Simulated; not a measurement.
# ZrSn3O8: the cell at several levels of theory, part 3 of 3

The system is ZrSn3O8 (tetragonal host), a generated structure that needn't be the ground state.

Plane waves. Earlier steps stand in the parts before.

**4. Relaxing with PBEsol**

It starts from the cell of step 2.

input.yaml reads:

```yaml
crystal:
  lattice:
    - [3.5377710856, 0.0, 0.0]
    - [0.0, 7.3464230682, 0.0]
    - [0.0, 0.0, 5.4877780681]
  atoms:
    - { symbol: Sn, position: [0.5, 0.0, 0.4860861557] }
    - { symbol: Sn, position: [0.0, 0.7483286031, 0.0078760862] }
    - { symbol: O, position: [0.5, 0.7512545617, 0.3212734654] }
    - { symbol: O, position: [0.0, 0.0, 0.1735995513] }
    - { symbol: O, position: [0.0, 0.0, 0.6741569114] }
    - { symbol: O, position: [0.5, 0.7401259582, 0.821074213] }
    - { symbol: Zr, position: [0.5, 0.5, 0.5027872189] }
    - { symbol: Sn, position: [0.0, 0.2516713969, 0.0078760862] }
    - { symbol: O, position: [0.5, 0.2487454383, 0.3212734654] }
    - { symbol: O, position: [0.0, 0.5, 0.1856901767] }
    - { symbol: O, position: [0.0, 0.5, 0.6772324567] }
    - { symbol: O, position: [0.5, 0.2598740418, 0.821074213] }
kpoints:
  mp_grid: { grid: [6, 4, 4] }
hamiltonian:
  xc: pbesol
scf:
  occupations: { method: fermi_dirac, width: 0.02 }
relax:
  f_tol: 0.005
  cell: {}
```

The program printed:

```text
Engine: dft, x86_64-unknown-linux-gnu
Pseudopotentials: kind: paw
Pseudopotential: Sn, paw, valence charge 14, recommended cutoff 420 eV (normal), Sn.paw
Pseudopotential: O, paw, valence charge 6, recommended cutoff 420 eV (normal), O.paw
Pseudopotential: Zr, paw, valence charge 12, recommended cutoff 420 eV (normal), Zr.paw
Functional definition: PBEsol
  exchange = pbesol_x
  correlation = pbesol_c
Crystal: 12 atoms, lattice volume = 142.627 Å³
Basis set: ecut = 420 eV, 2785 PW (Γ), exchange–correlation on 48×100×80 points (8 copies of the dense FFT grid, shifted against one another)
Bands: 63, of which v1, the nominal top of the filled ones, is band 51 counted from 1 (50 counted from 0)
Symmetry: 4 space group operations
Space group: Pmm2 (ITA 25), of the structure as read, at distance tolerance 5.2e-5 Å
k-points: 36 of 96 (time reversal used)
Non-local potential: Sn, projectors of the file, l = 0: 2, l = 1: 2, l = 2: 2, l = 3: 2
Non-local potential: O, projectors of the file, l = 0: 2, l = 1: 2, l = 2: 1
Non-local potential: Zr, projectors of the file, l = 0: 3, l = 1: 2, l = 2: 2, l = 3: 2
PAW form: soft (Blöchl's): semilocal exchange-correlation on the pseudo side does not see the compensation charge
PAW frozen core: Sn, regenerated for the run's functional, and the local potential with it (the file was generated under x = pbe(κ = 0.804, μ = 0.2195149727645171), c = pbe(β = 0.06672455060314922))
PAW frozen core: O, regenerated for the run's functional, and the local potential with it (the file was generated under x = pbe(κ = 0.804, μ = 0.2195149727645171), c = pbe(β = 0.06672455060314922))
PAW frozen core: Zr, regenerated for the run's functional, and the local potential with it (the file was generated under x = pbe(κ = 0.804, μ = 0.2195149727645171), c = pbe(β = 0.06672455060314922))
PAW one-centre angular grid: Sn, 590 points (default); XC on 64 Gauss nodes
PAW one-centre angular grid: O, 110 points (default); XC on 64 Gauss nodes
PAW one-centre angular grid: Zr, 590 points (default); XC on 64 Gauss nodes
Initial density: superposition of atomic densities (neutral atoms: chi_scale 0, normalization atom), corrected by the library's trained network
Initial wavefunctions: pseudopotential atomic-orbital guess
Functional: x = pbesol(κ = 0.804, μ = 0.12345679012345678), c = pbesol(β = 0.046)
SCF iter   1: F=—  HF=-26468.940831 eV  |F-HF|=—  |Δ(HF+E_count)|=         —  Δρ=1.76e-2  dr2=3.59e-1  ethr=1.77e-3  ⟨swp⟩=6.0  Hψ=8922  notcnv=0  defer=2
preconditioner: auto → Resta (q_TF=auto, 2.580 Å⁻¹)  ε∞=4.0  [insulator: Δε(μ)=1.276 eV  Ē_g=17.850 eV  σ=0.020 eV  W_gap=1.00  n_scr=44 (ndim 8)  ℏωp=31.1 eV  f_vac=0.026  D(μ)=0.00/eV (n_scr^D=0)  ε∞_Penn≈4.0]
SCF iter   2: F=—  HF=-26468.852488 eV  |F-HF|=—  |Δ(HF+E_count)|=   8.83e-2  Δρ=3.86e-3  dr2=1.21e-2  ethr=3.52e-4  ⟨swp⟩=2.0  Hψ=3658  notcnv=0  defer=239
SCF iter   3: F=—  HF=-26468.850373 eV  |F-HF|=—  |Δ(HF+E_count)|=   2.11e-3  Δρ=1.56e-3  dr2=2.17e-3  ethr=1.19e-5  ⟨swp⟩=2.6  Hψ=3651  notcnv=0  defer=239
SCF iter   4: F=—  HF=-26468.850553 eV  |F-HF|=—  |Δ(HF+E_count)|=   1.80e-4  Δρ=8.14e-4  dr2=7.77e-4  ethr=2.13e-6  ⟨swp⟩=2.2  Hψ=3549  notcnv=0  defer=239
SCF iter   5: F=—  HF=-26468.850673 eV  |F-HF|=—  |Δ(HF+E_count)|=   1.20e-4  Δρ=2.03e-4  dr2=5.47e-5  ethr=7.62e-7  ⟨swp⟩=2.0  Hψ=3001  notcnv=0  defer=239
SCF iter   6: F=—  HF=-26468.850177 eV  |F-HF|=—  |Δ(HF+E_count)|=   4.96e-4  Δρ=9.36e-5  dr2=1.13e-5  ethr=5.37e-8  ⟨swp⟩=2.0  Hψ=2955  notcnv=0  defer=239
SCF iter   7: F=—  HF=-26468.850177 eV  |F-HF|=—  |Δ(HF+E_count)|=   4.99e-7  Δρ=3.94e-5  dr2=2.08e-6  ethr=1.11e-8  ⟨swp⟩=2.0  Hψ=3021  notcnv=0  defer=239
SCF iter   8: F=—  HF=-26468.850178 eV  |F-HF|=—  |Δ(HF+E_count)|=   9.13e-7  Δρ=1.06e-5  dr2=1.85e-7  ethr=2.04e-9  ⟨swp⟩=2.0  Hψ=2825  notcnv=0  defer=239
SCF iter   9: F=-26468.850178 eV  HF=-26468.850178 eV  |F-HF|=6.86e-8  |Δ(HF+E_count)|=   1.54e-7  Δρ=9.00e-6  dr2=9.80e-8  ethr=9.80e-11  ⟨swp⟩=5.0  Hψ=7778  notcnv=0
SCF 1 converged in 9 iterations: F = -26468.850178 eV  dr2 = 9.80e-8
relax step   1: F+E_penalty+E_count = -26468.85017842 eV  Δ(F+E_penalty+E_count) = +0.000e0 eV  max|allowed force component| = 7.296e-2 eV/Å  Δτ_max = 0.0000 Å  P = -6.324 GPa  Ω = 142.627 Å³  (9 SCF iters, dr2 threshold 1.00e-7 eV, accepted)
Crystal: 12 atoms, lattice volume = 135.962 Å³
Basis set: ecut = 420 eV, 2651 PW (Γ), exchange–correlation on 48×100×80 points (8 copies of the dense FFT grid, shifted against one another)
Initial density: handed on by an earlier stage of this run
Initial wavefunctions: those handed on with the density
iter 1 solved again at ethr=8.14e-5 eV; its pass at ethr=3.10e-3 eV (dr2=8.30e-2 eV) is discarded
SCF iter   1: F=—  HF=-26469.008928 eV  |F-HF|=—  |Δ(HF+E_count)|=         —  Δρ=8.30e-3  dr2=8.34e-2  ethr=8.14e-5  ⟨swp⟩=3.7  Hψ=10093  notcnv=0
preconditioner: auto → Resta (q_TF=auto, 2.601 Å⁻¹)  ε∞=4.0  [insulator: Δε(μ)=1.750 eV  Ē_g=18.252 eV  σ=0.020 eV  W_gap=1.00  n_scr=44 (ndim 8)  ℏωp=31.8 eV  f_vac=0.016  D(μ)=0.00/eV (n_scr^D=0)  ε∞_Penn≈4.0]
SCF iter   2: F=—  HF=-26468.988487 eV  |F-HF|=—  |Δ(HF+E_count)|=   2.04e-2  Δρ=3.40e-3  dr2=1.36e-2  ethr=8.14e-5  ⟨swp⟩=3.6  Hψ=3669  notcnv=0
SCF iter   3: F=—  HF=-26468.986041 eV  |F-HF|=—  |Δ(HF+E_count)|=   2.45e-3  Δρ=1.47e-3  dr2=3.09e-3  ethr=1.33e-5  ⟨swp⟩=3.5  Hψ=3646  notcnv=0  defer=1
SCF iter   4: F=—  HF=-26468.985700 eV  |F-HF|=—  |Δ(HF+E_count)|=   3.41e-4  Δρ=5.52e-4  dr2=4.40e-4  ethr=3.03e-6  ⟨swp⟩=2.2  Hψ=3484  notcnv=0  defer=1
SCF iter   5: F=—  HF=-26468.985407 eV  |F-HF|=—  |Δ(HF+E_count)|=   2.92e-4  Δρ=3.25e-4  dr2=1.34e-4  ethr=4.32e-7  ⟨swp⟩=2.1  Hψ=3242  notcnv=0  defer=1
SCF iter   6: F=—  HF=-26468.985414 eV  |F-HF|=—  |Δ(HF+E_count)|=   6.54e-6  Δρ=9.00e-5  dr2=8.35e-6  ethr=1.31e-7  ⟨swp⟩=2.0  Hψ=3071  notcnv=0  defer=1
SCF iter   7: F=—  HF=-26468.985421 eV  |F-HF|=—  |Δ(HF+E_count)|=   7.08e-6  Δρ=6.93e-5  dr2=5.42e-6  ethr=8.19e-9  ⟨swp⟩=2.0  Hψ=3386  notcnv=0  defer=1
SCF iter   8: F=-26468.985421 eV  HF=-26468.985421 eV  |F-HF|=1.24e-7  |Δ(HF+E_count)|=   3.21e-7  Δρ=1.04e-5  dr2=9.26e-8  ethr=1.18e-9  ⟨swp⟩=3.6  Hψ=8445  notcnv=0
SCF 2 converged in 8 iterations: F = -26468.985421 eV  dr2 = 9.26e-8
relax step   2: F+E_penalty+E_count = -26468.98542079 eV  Δ(F+E_penalty+E_count) = -1.352e-1 eV  max|allowed force component| = 1.657e-1 eV/Å  Δτ_max = 0.0368 Å  P = +1.855 GPa  Ω = 135.962 Å³  energy of the carried Pulay correction = +3.555e-2 eV  (8 SCF iters, dr2 threshold 1.20e-6 eV, accepted)
Crystal: 12 atoms, lattice volume = 137.174 Å³
Basis set: ecut = 420 eV, 2667 PW (Γ), exchange–correlation on 48×100×80 points (8 copies of the dense FFT grid, shifted against one another)
iter 1 solved again at ethr=3.99e-6 eV; its pass at ethr=3.10e-3 eV (dr2=4.07e-3 eV) is discarded
SCF iter   1: F=—  HF=-26468.987553 eV  |F-HF|=—  |Δ(HF+E_count)|=         —  Δρ=1.75e-3  dr2=4.20e-3  ethr=3.99e-6  ⟨swp⟩=4.0  Hψ=9576  notcnv=0  defer=3
preconditioner: auto → Resta (q_TF=auto, 2.597 Å⁻¹)  ε∞=4.0  [insulator: Δε(μ)=1.648 eV  Ē_g=18.191 eV  σ=0.020 eV  W_gap=1.00  n_scr=44 (ndim 8)  ℏωp=31.7 eV  f_vac=0.024  D(μ)=0.00/eV (n_scr^D=0)  ε∞_Penn≈4.0]
SCF iter   2: F=—  HF=-26468.986848 eV  |F-HF|=—  |Δ(HF+E_count)|=   7.06e-4  Δρ=7.27e-4  dr2=7.25e-4  ethr=3.99e-6  ⟨swp⟩=2.4  Hψ=3507  notcnv=0
SCF iter   3: F=—  HF=-26468.986641 eV  |F-HF|=—  |Δ(HF+E_count)|=   2.07e-4  Δρ=3.31e-4  dr2=1.47e-4  ethr=7.11e-7  ⟨swp⟩=2.7  Hψ=3935  notcnv=0
SCF iter   4: F=—  HF=-26468.986623 eV  |F-HF|=—  |Δ(HF+E_count)|=   1.74e-5  Δρ=1.19e-4  dr2=1.96e-5  ethr=1.44e-7  ⟨swp⟩=2.0  Hψ=3289  notcnv=0  defer=1
SCF iter   5: F=—  HF=-26468.986626 eV  |F-HF|=—  |Δ(HF+E_count)|=   2.86e-6  Δρ=6.95e-5  dr2=5.86e-6  ethr=1.92e-8  ⟨swp⟩=2.0  Hψ=3170  notcnv=0  defer=1
SCF iter   6: F=-26468.986626 eV  HF=-26468.986626 eV  |F-HF|=2.07e-7  |Δ(HF+E_count)|=   1.06e-7  Δρ=1.87e-5  dr2=3.89e-7  ethr=1.18e-9  ⟨swp⟩=3.9  Hψ=8884  notcnv=0
SCF 3 converged in 6 iterations: F = -26468.986626 eV  dr2 = 3.89e-7
relax step   3: F+E_penalty+E_count = -26468.98662620 eV  Δ(F+E_penalty+E_count) = -1.205e-3 eV  max|allowed force component| = 6.102e-2 eV/Å  Δτ_max = 0.0120 Å  P = +0.066 GPa  Ω = 137.174 Å³  energy of the carried Pulay correction = +2.896e-2 eV  (6 SCF iters, dr2 threshold 1.20e-6 eV, accepted)
[... from here on, the SCF cycles and remarks between the steps are left out ...]
relax step   4: F+E_penalty+E_count = -26468.98751740 eV  Δ(F+E_penalty+E_count) = -8.912e-4 eV  max|allowed force component| = 2.993e-2 eV/Å  Δτ_max = 0.0061 Å  P = -0.006 GPa  Ω = 137.137 Å³  energy of the carried Pulay correction = +2.916e-2 eV  (5 SCF iters, dr2 threshold 2.33e-7 eV, accepted)
relax step   5: F+E_penalty+E_count = -26468.98824800 eV  Δ(F+E_penalty+E_count) = -7.306e-4 eV  max|allowed force component| = 1.665e-2 eV/Å  Δτ_max = 0.0024 Å  P = +0.023 GPa  Ω = 137.050 Å³  energy of the carried Pulay correction = +2.963e-2 eV  (5 SCF iters, dr2 threshold 5.60e-8 eV, accepted)
relax step   6: F+E_penalty+E_count = -26468.98884279 eV  Δ(F+E_penalty+E_count) = -5.948e-4 eV  max|allowed force component| = 8.628e-3 eV/Å  Δτ_max = 0.0060 Å  P = +0.005 GPa  Ω = 136.977 Å³  energy of the carried Pulay correction = +3.002e-2 eV  (7 SCF iters, dr2 threshold 3.88e-8 eV, accepted)
relax step   7: F+E_penalty+E_count = -26468.98882871 eV  Δ(F+E_penalty+E_count) = +1.408e-5 eV  max|allowed force component| = 1.225e-2 eV/Å  Δτ_max = 0.0039 Å  P = +0.009 GPa  Ω = 136.980 Å³  energy of the carried Pulay correction = +3.001e-2 eV  (7 SCF iters, dr2 threshold 4.65e-9 eV, rejected (line search))
relax step   8: F+E_penalty+E_count = -26468.98881573 eV  Δ(F+E_penalty+E_count) = +2.706e-5 eV  max|allowed force component| = 2.942e-3 eV/Å  Δτ_max = 0.0019 Å  P = -0.005 GPa  Ω = 136.989 Å³  energy of the carried Pulay correction = +2.996e-2 eV  (8 SCF iters, accepted)
relax step   9: F+E_penalty+E_count = -26468.96458388 eV  Δ(F+E_penalty+E_count) = +2.423e-2 eV  max|allowed force component| = 3.619e-3 eV/Å  Δτ_max = 0.0000 Å  P = -0.286 GPa  Ω = 136.989 Å³  stress off target by 3.42e-1 GPa  SCF on the basis re-selected at this cell (its energy is not comparable with the rows above)  (7 SCF iters)
relax step  10: F+E_penalty+E_count = -26468.96693095 eV  Δ(F+E_penalty+E_count) = -2.347e-3 eV  max|allowed force component| = 2.154e-2 eV/Å  Δτ_max = 0.0035 Å  P = +0.217 GPa  Ω = 136.588 Å³  energy of the carried Pulay correction = +2.169e-3 eV  (6 SCF iters, dr2 threshold 2.92e-7 eV, accepted)
relax step  11: F+E_penalty+E_count = -26468.96633892 eV  Δ(F+E_penalty+E_count) = +5.920e-4 eV  max|allowed force component| = 1.659e-3 eV/Å  Δτ_max = 0.0009 Å  P = +0.003 GPa  Ω = 136.719 Å³  energy of the carried Pulay correction = +1.462e-3 eV  (5 SCF iters, dr2 threshold 1.50e-7 eV, accepted)
iter 1 solved again at ethr=1.24e-7 eV; its pass at ethr=3.10e-3 eV (dr2=1.26e-4 eV) is discarded
SCF iter   1: F=—  HF=-26468.964500 eV  |F-HF|=—  |Δ(HF+E_count)|=         —  Δρ=2.14e-5  dr2=1.48e-7  ethr=1.24e-7  ⟨swp⟩=3.3  Hψ=14983  notcnv=0
preconditioner: auto → Resta (q_TF=auto, 2.598 Å⁻¹)  ε∞=4.0  [insulator: Δε(μ)=1.677 eV  Ē_g=18.193 eV  σ=0.020 eV  W_gap=1.00  n_scr=42 (ndim 8)  ℏωp=31.8 eV  f_vac=0.023  D(μ)=0.00/eV (n_scr^D=0)  ε∞_Penn≈4.0]
SCF iter   2: F=—  HF=-26468.964954 eV  |F-HF|=—  |Δ(HF+E_count)|=   4.54e-4  Δρ=1.14e-5  dr2=5.30e-8  ethr=1.45e-10  ⟨swp⟩=3.0  Hψ=4543  notcnv=0
SCF iter   3: F=—  HF=-26468.964954 eV  |F-HF|=—  |Δ(HF+E_count)|=   3.17e-8  Δρ=5.27e-6  dr2=1.48e-8  ethr=5.20e-11  ⟨swp⟩=2.0  Hψ=2897  notcnv=0
SCF iter   4: F=—  HF=-26468.964954 eV  |F-HF|=—  |Δ(HF+E_count)|=   9.10e-9  Δρ=1.18e-6  dr2=1.64e-9  ethr=1.45e-11  ⟨swp⟩=2.0  Hψ=3126  notcnv=0
SCF iter   5: F=—  HF=-26468.964954 eV  |F-HF|=—  |Δ(HF+E_count)|=  4.00e-11  Δρ=5.76e-7  dr2=3.54e-10  ethr=1.61e-12  ⟨swp⟩=2.0  Hψ=3260  notcnv=0
SCF iter   6: F=-26468.964954 eV  HF=-26468.964954 eV  |F-HF|=2.18e-11  |Δ(HF+E_count)|=  1.53e-10  Δρ=2.73e-7  dr2=8.85e-11  ethr=1.00e-12  ⟨swp⟩=5.1  Hψ=7716  notcnv=0
SCF 12 converged in 6 iterations: F = -26468.964954 eV  dr2 = 8.85e-11
relax step  12: F+E_penalty+E_count = -26468.96495391 eV  Δ(F+E_penalty+E_count) = +1.385e-3 eV  max|allowed force component| = 1.541e-3 eV/Å  Δτ_max = 0.0000 Å  P = -0.006 GPa  Ω = 136.719 Å³  stress off target by 1.01e-2 GPa  SCF on the basis re-selected at this cell (its energy is not comparable with the rows above)  (6 SCF iters)
basis re-selected at this cell: Δ(F+E_penalty+E_count) = +1.385e-3 eV, ΔP = -0.009 GPa vs the last step (what re-selecting the basis moved, of the pressure what is left beyond the Pulay correction that the steps carried, after the strain that the cell walked since its last selection, with what the two solves' SCF thresholds leave and, on support functions, any second-order correction that the steps lacked; it is no measure of the basis error at this ecutwfc). This SCF's stress stands 1.01e-2 GPa from its target on what of the cell is left free (relax.cell.stress_tol is 5.00e-2 GPa) and its largest allowed force component is 1.54e-3 eV/Å (relax.f_tol is 5.00e-3 eV/Å): within both
SCF converged after 6 iterations
Free energy (F): -26468.964954 eV
Harris-Foulkes:  -26468.964954 eV  (|F-HF|=2.18e-11)
Internal energy: -26468.964954 eV  (E = F + TS)
E sigma→0 (E₀):  -26468.964954 eV
Fermi energy:    11.148287 eV
--- Per-component energies (eV) ---
  E_band       = -185.425297
  E_kinetic    = 2305.431486
  E_local      = -4996.069520  (includes V_loc(G=0)·N_el)
  E_nonlocal   = 381.589369
  E_hartree    = 2413.499250
  E_xc         = -1875.458357
  E_vxc        = -1224.720883  (∫ρ·V_xc dr)
  E_paw        = -16344.668424  (= ΣΔE_a)
  E_vpaw       = -1478.674352  (= ΣTr[D̂ρ^β])
  E_aug_tail   = 0.019733  (compensation charges beyond the density's cutoff)
  E_ewald      = -8354.611034
  E_core_change = 1.302543  (= ΣΔE_core)
  E_smearing   = -0.000000  (= −TS)
  E_closure    = 0.000000  (closes the sum)
  Σ components = -26468.964954   (vs F -26468.964954, Δ=0.00e0)
--- Forces (eV/Å), atoms counted from 1 ---
  atom   1  Sn     0.00000000    -0.00000000     0.00073521
  atom   2  Sn    -0.00000000     0.00037296    -0.00055120
  atom   3  O      0.00000000    -0.00154051    -0.00029309
  atom   4  O      0.00000000    -0.00000000     0.00114546
  atom   5  O      0.00000000     0.00000000     0.00016467
  atom   6  O     -0.00000000     0.00035306    -0.00027253
  atom   7  Zr     0.00000000    -0.00000000     0.00138197
  atom   8  Sn    -0.00000000    -0.00037296    -0.00055120
  atom   9  O     -0.00000000     0.00154051    -0.00029309
  atom  10  O      0.00000000    -0.00000000    -0.00017651
  atom  11  O     -0.00000000    -0.00000000    -0.00102021
  atom  12  O     -0.00000000    -0.00035306    -0.00027253
  max |Σ_I F_I| component: 3.05e-6 eV/Å
--- Stress (GPa, compression-positive) ---
        0.000566      -0.000000       0.000000
       -0.000000      -0.008380       0.000000
        0.000000       0.000000      -0.010106
  P = ⅓ Tr σ = -0.0060 GPa (-0.060 kbar)
--- Band table (eV; the first three rows and the last of 36) ---
  k-point 0: bands = ["-36.6969", "-15.0269", "-14.9970", "-14.7597", "-10.2823", "-10.0102", "-10.0001", "-9.9641", "-9.7690", "-9.6578", "-9.6517", "-9.6269", "-9.6144", "-9.5417", "-9.5417", "-9.5319", "-9.4621", "-9.4332", "-9.3811", "-8.3086", "-6.7643", "-6.4459", "-6.1206", "-5.6983", "-5.5864", "-5.2755", "-4.8775", "3.7319", "3.7444", "5.2407", "5.6678", "5.9743", "6.1648", "6.9347", "6.9382", "7.0582", "7.3761", "7.5990", "7.8999", "8.6873", "8.7317", "8.8845", "8.9328", "9.0506", "9.3468", "9.5323", "9.7492", "9.7746", "9.9264", "10.0852", "10.2502", "11.9795", "13.8456", "14.7307", "15.3059", "16.2102", "16.9858", "17.6758", "17.9112", "18.1918", "19.0764", "19.3855", "19.8725"]
  k-point 1: bands = ["-36.6969", "-15.0310", "-14.9953", "-14.7596", "-10.2643", "-10.0781", "-10.0284", "-9.9305", "-9.7467", "-9.6531", "-9.6434", "-9.6291", "-9.6195", "-9.5552", "-9.5350", "-9.5330", "-9.4572", "-9.4321", "-9.3801", "-8.0972", "-6.7661", "-6.4934", "-6.3857", "-5.7797", "-5.5594", "-5.2373", "-4.8450", "3.9342", "4.1777", "5.6079", "5.6898", "6.0071", "6.3005", "6.8561", "6.8762", "7.1609", "7.4802", "7.7192", "8.0450", "8.2200", "8.5784", "8.5968", "8.7661", "8.8843", "8.8884", "9.3229", "9.3482", "9.4835", "9.6179", "10.1054", "10.2768", "12.8745", "14.0074", "14.9049", "15.3947", "15.8000", "17.2277", "17.4598", "17.7868", "18.4694", "18.7556", "19.1679", "19.7922"]
  k-point 2: bands = ["-36.6969", "-15.0351", "-14.9936", "-14.7596", "-10.2368", "-10.1326", "-10.0529", "-9.9197", "-9.7278", "-9.6479", "-9.6324", "-9.6312", "-9.6244", "-9.5705", "-9.5383", "-9.5250", "-9.4533", "-9.4311", "-9.3791", "-7.6268", "-7.3812", "-6.3046", "-6.2025", "-5.9309", "-5.8817", "-5.1039", "-4.8177", "4.1380", "4.8703", "5.7384", "5.9529", "6.0264", "6.5847", "6.7934", "6.8849", "7.1824", "7.2864", "7.5183", "7.7253", "7.9867", "8.4647", "8.5787", "8.6404", "8.6987", "8.9142", "8.9464", "9.1152", "9.1230", "9.2816", "10.1254", "10.3024", "13.7495", "14.1564", "15.0668", "15.2633", "15.4808", "17.0402", "17.3872", "17.6757", "18.7465", "19.0045", "19.1236", "19.5213"]
  k-point 35: bands = ["-36.6725", "-15.3835", "-14.9669", "-14.8925", "-10.0966", "-10.0708", "-10.0663", "-9.9159", "-9.8802", "-9.7502", "-9.6828", "-9.6270", "-9.6058", "-9.5207", "-9.5063", "-9.4918", "-9.4880", "-9.4396", "-9.4245", "-6.3355", "-6.3315", "-6.2309", "-6.0258", "-5.7729", "-5.7545", "-5.4625", "-5.0060", "3.3570", "3.3592", "3.4876", "5.2923", "5.6157", "5.6674", "6.2018", "7.2779", "7.3158", "7.3450", "7.5606", "7.6020", "7.6930", "7.7643", "8.4462", "8.4913", "8.8288", "9.4240", "9.4947", "9.5791", "9.6310", "9.7260", "9.7457", "9.7518", "15.1881", "15.3876", "15.4203", "15.5931", "16.1771", "16.9999", "17.5004", "18.8585", "19.3076", "19.5300", "19.7613", "20.0091"]
--- Relaxed structure (10 steps of the walk, 9 accepted, 2 SCFs on fresh bases) ---
  F+E_penalty+E_count = -26468.96495391 eV   max|allowed force component| = 1.541e-3 eV/Å   (the final SCF, on the basis selected at the relaxed cell)
  cell:  # Å, volume = 136.7187 Å³
    - [3.517337229814375, 3.9225448195466975e-18, -6.438873922983023e-33]
    - [8.145431982770307e-18, 7.242120306326296, 4.942104093276101e-33]
    - [-9.98795858828567e-33, 3.69175178199926e-33, 5.367202964972071]
  atoms:
    - { symbol: Sn, position: [0.5, 1.2298526807082733e-21, 0.48963381529868527] }
    - { symbol: Sn, position: [-7.320329977335664e-20, 0.7489636476848389, 0.005493183814112775] }
    - { symbol: O, position: [0.5, 0.7516997645930062, 0.3165881519110387] }
    - { symbol: O, position: [2.7353509936101822e-33, 1.2298526807082165e-21, 0.17917021325845006] }
    - { symbol: O, position: [5.592339301093103e-33, 1.2298526807078618e-21, 0.6810264915315081] }
    - { symbol: O, position: [0.5, 0.7417339460270668, 0.8153060200403345] }
    - { symbol: Zr, position: [0.5, 0.5, 0.502958184396235] }
    - { symbol: Sn, position: [7.320329977335349e-20, 0.2510363523151611, 0.005493183814112775] }
    - { symbol: O, position: [0.5, 0.24830023540699386, 0.3165881519110387] }
    - { symbol: O, position: [-6.19386522785438e-34, 0.5, 0.18881694035234636] }
    - { symbol: O, position: [-1.3328497286869444e-33, 0.5, 0.683619643531803] }
    - { symbol: O, position: [0.5, 0.2582660539729332, 0.8153060200403345] }
```

It took 21 s on 1 × NVIDIA H100 80GB HBM3 with 2 threads of AMD EPYC 7R13 (Zen 3), shared host; peak host memory 1.3 GiB.

The path of the relaxation:

```
step  energy change (meV/atom)  largest force (eV/Å)  pressure (GPa)  volume (Å³/atom)
   1                       0.0                0.0730           -6.32            11.886
   2                     -11.3                0.1657            1.86            11.330
   3                     -11.4                0.0610            0.07            11.431
   4                     -11.4                0.0299           -0.01            11.428
   5                     -11.5                0.0167            0.02            11.421
   6                     -11.6                0.0086            0.00            11.415
  7*                     -11.6                0.0122            0.01            11.415
   8                     -11.6                0.0029           -0.01            11.416
   9                      -9.5                0.0036           -0.29            11.416
  10                      -9.7                0.0215            0.22            11.382
  11                      -9.7                0.0017            0.00            11.393
  12                      -9.6                0.0015           -0.01            11.393
```

A star marks a trial step that the optimiser took back.

Steps 9, 12 solve the same cell on a plane-wave basis chosen anew, so the energy can jump there without a move.

The table lists every geometry solved, with passes on a fresh basis, whose energies don't compare exactly with the rows above.

```
                       before   after   change
                a (Å)   3.538   3.517  -0.58 %
                b (Å)   7.346   7.242  -1.42 %
                c (Å)   5.488   5.367  -2.20 %
     volume (Å³/atom)  11.886  11.393  -4.14 %
shortest distance (Å)   2.011   2.008  -0.15 %
          space group    Pmm2    Pmm2     same
```

**5. Results**

The summary covers parts 1 to 3.

| level | a (Å) | b (Å) | c (Å) | volume (Å³/atom) | space group | SCF geometries |
| --- | --- | --- | --- | --- | --- | --- |
| PBE | 3.538 | 7.346 | 5.488 | 11.886 | Pmm2 | 19 |
| r2SCAN | 3.516 | 7.236 | 5.395 | 11.438 | Pmm2 | 12 |
| PBEsol | 3.517 | 7.242 | 5.367 | 11.393 | Pmm2 | 12 |

In words: From the start to the first minimum the volume moved by +37.0 %. PBEsol gives the smallest cell and PBE the largest; they differ by 4.3 % in volume, a mean of 1.4 % in length. The meshes differ: PBE 8×4×6, r2SCAN 6×4×4, PBEsol 6×4×4.
